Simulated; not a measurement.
# LuSi2Ru2: a Si atom hops into a vacancy

One Si atom is taken out of a 2×2×1 supercell of LuSi2Ru2. How high is the barrier for its neighbour Si12, 2.33 Å away, to move into the hole? The program relaxes both ends, then the band.

Method: DFT PBE, plane waves, PAW, scalar-relativistic, no spin polarisation.

### 1 The structure to begin with

The cell holds 19 atoms (Lu4Ru8Si7): a = 8.229 Å, b = 8.229 Å, c = 5.514 Å, α = 68.09°, β = 68.09°, γ = 90.00°.

The empty site lies at (2.04, 6.15, 1.15) Å, and Si12 starts at (2.06, 6.15, -1.17) Å. All atoms were shaken by about 0.02 Å to break the symmetry.

Its coordinates follow in the input file.

### 2 Relaxing the ends and the band

crystal.atoms is the first end and neb.final_atoms the second, which differs in Si12 alone.

input.yaml reads:

```yaml
crystal:
  lattice:
    - [0.0, 8.22863, -4.4e-07]
    - [8.22863, 0.0, -4.4e-07]
    - [2.05715725, 2.05715725, -4.68410322]
  atoms:
    - { symbol: Lu, position: [0.00620994, 0.00189536, -0.00474078] }
    - { symbol: Si, position: [0.18784088, 0.19515368, 0.24261083] }
    - { symbol: Si, position: [0.31240664, 0.30930822, 0.75285018] }
    - { symbol: Ru, position: [0.37526287, 0.12615239, 0.50000595] }
    - { symbol: Ru, position: [0.12686469, 0.37993456, 0.48940934] }
    - { symbol: Lu, position: [-0.00233044, 0.50220253, 0.00331474] }
    - { symbol: Si, position: [0.19073877, 0.69181668, 0.23863231] }
    - { symbol: Si, position: [0.30811072, 0.80675081, 0.7585286] }
    - { symbol: Ru, position: [0.37077153, 0.62330997, 0.4995063] }
    - { symbol: Ru, position: [0.1269307, 0.87539499, 0.50272945] }
    - { symbol: Lu, position: [0.49846016, 0.00229426, 0.00022967] }
    - { symbol: Si, position: [0.68514851, 0.18744531, 0.25080105] }
    - { symbol: Ru, position: [0.87666983, 0.12698077, 0.50031851] }
    - { symbol: Ru, position: [0.6208018, 0.37444766, 0.50013301] }
    - { symbol: Lu, position: [0.49996515, 0.50504533, 0.00125286] }
    - { symbol: Si, position: [0.68740651, 0.68827589, 0.2471742] }
    - { symbol: Si, position: [0.8053919, 0.80949514, 0.75765749] }
    - { symbol: Ru, position: [0.87676675, 0.62330004, 0.49763261] }
    - { symbol: Ru, position: [0.63003783, 0.87632159, 0.49205675] }
kpoints:
  mp_grid: { grid: [2, 2, 3] }
magnetization:
  spin_polarized: false
scf:
  occupations: { method: cold, width: 0.15 }
hamiltonian:
  pseudopotentials: { kind: paw }
  xc: pbe
basis:
  ecutwfc: 420
neb:
  images: 3
  relax_end_points: true
  climbing: true
  f_tol: 0.05
  max_iterations: 40
  order_check: false
  final_atoms:
    - { symbol: Lu, position: [0.00620994, 0.00189536, -0.00474078] }
    - { symbol: Si, position: [0.18784088, 0.19515368, 0.24261083] }
    - { symbol: Si, position: [0.31240664, 0.30930822, 0.75285018] }
    - { symbol: Ru, position: [0.37526287, 0.12615239, 0.50000595] }
    - { symbol: Ru, position: [0.12686469, 0.37993456, 0.48940934] }
    - { symbol: Lu, position: [-0.00233044, 0.50220253, 0.00331474] }
    - { symbol: Si, position: [0.19073877, 0.69181668, 0.23863231] }
    - { symbol: Si, position: [0.30811072, 0.80675081, 0.7585286] }
    - { symbol: Ru, position: [0.37077153, 0.62330997, 0.4995063] }
    - { symbol: Ru, position: [0.1269307, 0.87539499, 0.50272945] }
    - { symbol: Lu, position: [0.49846016, 0.00229426, 0.00022967] }
    - { symbol: Si, position: [0.80908703, 0.30891328, -0.2463898] }
    - { symbol: Ru, position: [0.87666983, 0.12698077, 0.50031851] }
    - { symbol: Ru, position: [0.6208018, 0.37444766, 0.50013301] }
    - { symbol: Lu, position: [0.49996515, 0.50504533, 0.00125286] }
    - { symbol: Si, position: [0.68740651, 0.68827589, 0.2471742] }
    - { symbol: Si, position: [0.8053919, 0.80949514, 0.75765749] }
    - { symbol: Ru, position: [0.87676675, 0.62330004, 0.49763261] }
    - { symbol: Ru, position: [0.63003783, 0.87632159, 0.49205675] }
```

Run with:

```
$ dft run input.yaml --threads 4 --pin off --max-ram 8192MiB --backend cpu --events-out ev --progress --plain --runs-dir out
```

The log of the run:

```text
Warning: neb: disabling space-group detection — the band's intermediate images generally break the endpoint symmetry, so no spatial operation reduces the k-mesh or symmetrises the density, except that a semilocal band can use its path's symmetry ahead of convergence; time reversal is kept, so that k and −k are solved as one point where they differ and the mesh holds both, and exact exchange and, on two spinor components, a DFT+U term hold to it where the run has them: on two components no moment then forms, and a state that bears one, which a typed moment (crystal.atoms[].spin; refused beside efield: under a hybrid functional) reaches, can lie lower, under hf by electronvolts; crystal.symmetry.detect: false (a key that needs symmetry detection or time reversal refuses this as the deck is read) with time_reversal: false beside it drops time reversal too
Warning: RAYON_NUM_THREADS=4 ignored (pool sized by the plan → 4); use --threads N
Engine: dft, x86_64-unknown-linux-gnu
Pseudopotentials: kind: paw
Pseudopotential: Lu, paw, valence charge 25, recommended cutoff 420 eV (normal), Lu.paw
Pseudopotential: Si, paw, valence charge 4, recommended cutoff 420 eV (normal), Si.paw
Pseudopotential: Ru, paw, valence charge 16, recommended cutoff 420 eV (normal), Ru.paw
Functional definition: PBE
  parameter kappa = 0.804
  parameter beta = 0.06672455060314922
  exchange = pbe_x(kappa = kappa, mu = beta*pi^2/3)
  correlation = pbe_c(beta = beta)
parallel-image band execution: 2 concurrent image workers
NEB image 0
Crystal: 19 atoms, lattice volume = 317.162 Å³
Basis set: ecut = 420 eV, 6213 PW (Γ), exchange–correlation on 120×120×80 points (8 copies of the dense FFT grid, shifted against one another)
Bands: 154, of which v1, the nominal top of the filled ones, is band 128 counted from 1 (127 counted from 0)
Symmetry: 1 space group operations
k-points: 8 of 12 (time reversal used)
Non-local potential: Lu, projectors of the file, l = 0: 3, l = 1: 2, l = 2: 2, l = 3: 3
Non-local potential: Si, projectors of the file, l = 0: 2, l = 1: 2, l = 2: 2
Non-local potential: Ru, projectors of the file, l = 0: 3, l = 1: 2, l = 2: 2, l = 3: 1
PAW form: soft (Blöchl's): semilocal exchange-correlation on the pseudo side does not see the compensation charge
PAW one-centre angular grid: Lu, 590 points (default); XC on 64 Gauss nodes
PAW one-centre angular grid: Si, 110 points (default); XC on 64 Gauss nodes
PAW one-centre angular grid: Ru, 590 points (default); XC on 64 Gauss nodes
Initial density: superposition of atomic densities (neutral atoms: chi_scale 0, normalization atom), corrected by the library's trained network
Initial wavefunctions: pseudopotential atomic-orbital guess
Functional: x = pbe(κ = 0.804, μ = 0.2195149727645171), c = pbe(β = 0.06672455060314922)
SCF iter   1: F=—  HF=-110422.197685 eV  |F-HF|=—  |Δ(HF+E_count)|=         —  Δρ=6.14e-3  dr2=1.83e-1  ethr=1.77e-3  ⟨swp⟩=7.4  Hψ=5884  notcnv=0  defer=1
preconditioner: auto → Kerker (q_TF=auto, 2.633 Å⁻¹)  [metal: Δε(μ)=0.041 eV  Ē_g=9.466 eV  σ=0.150 eV  W_gap=0.20  n_scr=104 (ndim 8)  ℏωp=28.3 eV  f_vac=0.000  D(μ)=12.55/eV (n_scr^D=104)]
SCF iter   2: F=—  HF=-110422.180510 eV  |F-HF|=—  |Δ(HF+E_count)|=   1.72e-2  S|Δr|=    0.00e0  Δρ=3.15e-3  dr2=5.64e-2  ethr=7.16e-5  ⟨swp⟩=2.0  Hψ=1879  notcnv=0  defer=1
SCF iter   3: F=—  HF=-110422.174247 eV  |F-HF|=—  |Δ(HF+E_count)|=   6.26e-3  S|Δr|=    0.00e0  Δρ=6.32e-4  dr2=2.08e-3  ethr=2.20e-5  ⟨swp⟩=2.4  Hψ=1598  notcnv=0  defer=1
SCF iter   4: F=—  HF=-110422.174788 eV  |F-HF|=—  |Δ(HF+E_count)|=   5.40e-4  S|Δr|=    0.00e0  Δρ=5.56e-4  dr2=8.73e-4  ethr=8.11e-7  ⟨swp⟩=3.0  Hψ=2651  notcnv=0  defer=1
SCF iter   5: F=—  HF=-110422.173808 eV  |F-HF|=—  |Δ(HF+E_count)|=   9.80e-4  S|Δr|=    0.00e0  Δρ=1.56e-4  dr2=1.39e-4  ethr=3.41e-7  ⟨swp⟩=3.0  Hψ=2464  notcnv=0  defer=1
SCF iter   6: F=—  HF=-110422.173741 eV  |F-HF|=—  |Δ(HF+E_count)|=   6.66e-5  S|Δr|=    0.00e0  Δρ=5.61e-5  dr2=1.36e-5  ethr=5.43e-8  ⟨swp⟩=2.2  Hψ=2349  notcnv=0  defer=1
[... 104 lines left out ...]
--- Per-component energies (eV) ---
  E_band       = -767.139394
  E_kinetic    = 6098.668954
  E_local      = -41570.118240  (includes V_loc(G=0)·N_el)
  E_nonlocal   = 5232.217262
  E_hartree    = 16571.814315
  E_xc         = -2794.073333
  E_vxc        = -3288.259607  (∫ρ·V_xc dr)
  E_paw        = -60774.442453  (= ΣΔE_a)
  E_vpaw       = -383.279505  (= ΣTr[D̂ρ^β])
  E_aug_tail   = -0.001164  (compensation charges beyond the density's cutoff)
  E_ewald      = -33186.584545
  E_smearing   = 0.020363  (= −TS)
  E_closure    = -0.000000  (closes the sum)
  Σ components = -110422.498840   (vs F -110422.498840, Δ=0.00e0)
--- Forces (eV/Å), atoms counted from 1 ---
  atom   1  Lu    -0.00442621     0.00441154    -0.00006264
  atom   2  Si    -0.00356780     0.01613155     0.02418336
  atom   3  Si     0.00340659    -0.01613933    -0.02417564
  atom   4  Ru    -0.00399787     0.00686286    -0.00845387
  atom   5  Ru     0.00403237    -0.00686534     0.00853635
  atom   6  Lu    -0.00081539    -0.00087286    -0.00179476
  atom   7  Si    -0.00657039    -0.00657073    -0.00938897
  atom   8  Si     0.00667415     0.00662289     0.00946435
  atom   9  Ru    -0.01067420     0.01094209    -0.00005494
  atom  10  Ru     0.01073269    -0.01088769    -0.00008695
  atom  11  Lu     0.00075445     0.00082907     0.00168356
  atom  12  Si     0.00003251     0.00001740     0.00007994
  atom  13  Ru     0.02591467    -0.02497803    -0.00025050
  atom  14  Ru    -0.02588844     0.02496279     0.00033717
  atom  15  Lu     0.00444462    -0.00441951     0.00006979
  atom  16  Si     0.01601962    -0.00336810     0.02376283
  atom  17  Si    -0.01605293     0.00324726    -0.02384799
  atom  18  Ru    -0.00706218     0.00403474     0.00857921
  atom  19  Ru     0.00704431    -0.00396132    -0.00858059
  max |Σ_I F_I| component: 7.29e-7 eV/Å
--- Band table (eV; the first three rows and the last of 8) ---
[... 4 lines left out ...]
this run last wrote the band of iteration 4 to <dir>
--- NEB band (5 images, 4 band iterations, 141 SCF iterations, 167 more in tests of the images' electronic states and relaxations of end points) ---
  forward barrier  = 0.370894 eV
  backward barrier = 0.370890 eV
  lagrangian_above_aufbau_ev (what the smearing adds, to first order; not taken off the barriers): saddle image +0.000125 eV, end points +0.019021 and +0.018971 eV
  climbing image's point = of an order that was not read
  energies are F+E_penalty+E_count in eV, relative to image 0
  image     s (Å)  Δ vs image 0  max|band force component| (eV/Å)
      0    0.0000      0.000000                                 —
      1    0.4645      0.175134                          2.354e-2
  *   2    0.9291      0.370894                          2.592e-2
      3    1.3939      0.174953                          2.356e-2
      4    1.8586      0.000004                                 —
  climbing-image geometry (image 2):
  cell:  # Å, volume = 317.1623 Å³
    - [0.0, 8.22863, -4.4e-7]
    - [8.22863, 0.0, -4.4e-7]
    - [2.05715725, 2.05715725, -4.68410322]
  atoms:
    - { symbol: Lu, position: [0.00564014237505691, -0.005014630282832653, -0.0009987082195343688] }
    - { symbol: Si, position: [0.17966990513558706, 0.18809858132417318, 0.26402660544470946] }
    - { symbol: Si, position: [0.3198477779919631, 0.31361661004761915, 0.7340328097998227] }
    - { symbol: Ru, position: [0.3954744516058185, 0.1354495112971136, 0.46810487562078895] }
    - { symbol: Ru, position: [0.10403900702616958, 0.3662588208177579, 0.5299633162346502] }
    - { symbol: Lu, position: [0.008041694094716076, 0.5091317718136609, -0.0012281136727434673] }
    - { symbol: Si, position: [0.17825058071017869, 0.6793501512998305, 0.26626217681795494] }
    - { symbol: Si, position: [0.32126557657376675, 0.8223565856077046, 0.7317919439206582] }
    - { symbol: Ru, position: [0.3747465909942602, 0.6258637461671508, 0.4990221161505402] }
    - { symbol: Ru, position: [0.12477448477891276, 0.8758496123997156, 0.4990209072367197] }
    - { symbol: Lu, position: [0.49147821243010353, -0.007417354071380148, -0.0007240748099049486] }
    - { symbol: Si, position: [0.7497609048242565, 0.25085510415014317, -0.0009756078277866059] }
    - { symbol: Ru, position: [0.853333200545043, 0.14723321785498172, 0.4989776530844] }
    - { symbol: Ru, position: [0.6461842130835009, 0.3544781289928824, 0.49908167193295994] }
    - { symbol: Lu, position: [0.4938788843139505, 0.506724078333453, -0.0009481610709075616] }
    - { symbol: Si, position: [0.687001065061962, 0.6807842970100071, 0.26400199950787856] }
    - { symbol: Si, position: [0.8125208192102045, 0.8209294668311939, 0.7340436467387417] }
    - { symbol: Ru, position: [0.8651620655644902, 0.605154126728613, 0.5299552757067334] }
    - { symbol: Ru, position: [0.634354423680059, 0.8965573386782124, 0.4680973124043205] }
```

It took 6.3 min on 4 threads of Intel Xeon Platinum 8488C (Sapphire Rapids), shared host; peak memory 2.1 GiB.

### 3 Images and barrier

Images 0 and 4 are the ends. Energies count from image 0; the path length is the program's own measure over all atoms.

| image | path (Å) | energy (eV) | Si12 x y z (Å) | band force (eV/Å) |
| --- | --- | --- | --- | --- |
| 0 | 0.000 | 0.0000 | 2.03 6.13 -0.90 | - |
| 1 | 0.465 | 0.1751 | 2.05 6.16 -0.47 | 0.024 |
| 2* | 0.929 | 0.3709 | 2.06 6.17 0.00 | 0.026 |
| 3 | 1.394 | 0.1750 | 2.07 6.18 0.48 | 0.024 |
| 4 | 1.859 | 0.0000 | 2.09 6.20 0.91 | - |

The star marks the climbing image.

image, energy (eV) and a bar:
```
        0      0.000 
        1      0.175 ##############
        2      0.371 ##############################
        3      0.175 ##############
        4      0.000
```

How the highest energy settled:

| iteration | highest image above image 0 (eV) | largest band force (eV/Å) |
| --- | --- | --- |
| 1 | 0.5806 | 0.603 |
| 2 | 0.3941 | 0.229 |
| 3 | 0.3728 | 0.055 |
| 4 | 0.3709 | 0.026 |

The band as a trajectory file:

```xyz
19
Lattice="0.000 8.229 0.000 8.229 0.000 0.000 2.057 2.057 -4.684" Properties=species:S:1:pos:R:3 pbc="T T T" image=0 dE=0.0000
Lu   -0.015    0.023   -0.050
Si    2.063    2.025   -1.219
Si    4.099    4.140   -3.448
Ru    2.072    4.146   -2.269
Ru    4.105    1.980   -2.391
Lu    4.153    0.030   -0.004
Si    6.167    2.043   -1.250
Si    8.270    4.146   -3.489
Ru    6.186    4.118   -2.374
Ru    8.242    2.062   -2.375
Lu   -0.034    4.071   -0.007
Si    2.031    6.135   -0.905
Ru    2.221    8.119   -2.355
Ru    4.015    6.329   -2.356
Lu    4.147    4.089   -0.050
Si    6.149    6.168   -1.218
Si    8.263    8.204   -3.448
Ru    6.104    8.209   -2.391
Ru    8.270    6.177   -2.268
19
Lattice="0.000 8.229 0.000 8.229 0.000 0.000 2.057 2.057 -4.684" Properties=species:S:1:pos:R:3 pbc="T T T" image=1 dE=0.1751
Lu   -0.035    0.045   -0.025
Si    2.078    2.025   -1.236
Si    4.085    4.144   -3.444
Ru    2.074    4.200   -2.202
Ru    4.101    1.956   -2.449
Lu    4.181    0.058   -0.010
Si    6.152    2.028   -1.260
Si    8.279    4.156   -3.455
Ru    6.181    4.114   -2.367
Ru    8.238    2.057   -2.367
Lu   -0.058    4.047   -0.011
Si    2.053    6.158   -0.467
Ru    2.228    8.062   -2.318
Ru    3.957    6.334   -2.318
Lu    4.168    4.070   -0.025
Si    6.149    6.183   -1.236
Si    8.268    8.190   -3.443
Ru    6.080    8.206   -2.449
Ru    8.323    6.179   -2.202
19
Lattice="0.000 8.229 0.000 8.229 0.000 0.000 2.057 2.057 -4.684" Properties=species:S:1:pos:R:3 pbc="T T T" image=2 dE=0.3709
Lu   -0.043    0.044    0.005
Si    2.091    2.022   -1.237
Si    4.091    4.142   -3.438
Ru    2.078    4.217   -2.193
Ru    4.104    1.946   -2.482
Lu    4.187    0.064    0.006
Si    6.138    2.015   -1.247
Si    8.272    4.149   -3.428
Ru    6.177    4.110   -2.337
Ru    8.234    2.053   -2.337
Lu   -0.063    4.043    0.003
Si    2.062    6.167    0.005
Ru    2.238    8.048   -2.337
Ru    3.944    6.344   -2.338
Lu    4.168    4.062    0.004
Si    6.145    6.196   -1.237
Si    8.265    8.196   -3.438
Ru    6.070    8.209   -2.482
Ru    8.340    6.183   -2.193
19
Lattice="0.000 8.229 0.000 8.229 0.000 0.000 2.057 2.057 -4.684" Properties=species:S:1:pos:R:3 pbc="T T T" image=3 dE=0.1750
Lu   -0.044    0.036    0.035
Si    2.097    2.019   -1.232
Si    4.103    4.139   -3.439
Ru    2.080    4.208   -2.226
Ru    4.108    1.964   -2.473
Lu    4.183    0.060    0.020
Si    6.131    2.008   -1.220
Si    8.258    4.135   -3.415
Ru    6.172    4.107   -2.308
Ru    8.230    2.049   -2.308
Lu   -0.057    4.049    0.019
Si    2.071    6.177    0.477
Ru    2.224    8.058   -2.357
Ru    3.953    6.330   -2.357
Lu    4.159    4.062    0.034
Si    6.142    6.202   -1.231
Si    8.262    8.209   -3.439
Ru    6.087    8.213   -2.473
Ru    8.331    6.186   -2.226
19
Lattice="0.000 8.229 0.000 8.229 0.000 0.000 2.057 2.057 -4.684" Properties=species:S:1:pos:R:3 pbc="T T T" image=4 dE=0.0000
Lu   -0.023    0.016    0.059
Si    2.082    2.024   -1.227
Si    4.118    4.139   -3.457
Ru    2.076    4.184   -2.284
Ru    4.109    2.017   -2.407
Lu    4.159    0.036    0.015
Si    6.140    2.018   -1.185
Si    8.242    4.119   -3.425
Ru    6.168    4.101   -2.300
Ru    8.224    2.045   -2.300
Lu   -0.028    4.078    0.014
Si    2.094    6.200    0.914
Ru    2.167    8.064   -2.320
Ru    3.960    6.273   -2.320
Lu    4.139    4.083    0.059
Si    6.147    6.188   -1.227
Si    8.262    8.224   -3.457
Ru    6.140    8.216   -2.407
Ru    8.307    6.182   -2.285
```

### 4 What came out

```
                    quantity                                                                   value
      relaxation of the ends  0.695 eV lower, moves up to 0.27 Å; 0.728 eV lower, moves up to 0.25 Å
            barrier forwards                                                                 0.37 eV
           barrier backwards                                                                 0.37 eV
second end relative to first                                                                0.000 eV
               highest image                                                   2 of 0 to 4, climbing
             band iterations                                                                       4
```

**Reading.** The barrier from the first end is 0.37 eV, 14 times kT at 300 K; with a typical attempt rate of 10^13 per second that is roughly 10^7 events a second. Both ends agree in energy to 1 meV. The input switches the test of curvatures off, so the top was not shown to be a first-order saddle. In 19 atoms the vacancy feels its images, and neither cell size nor mesh was tested.
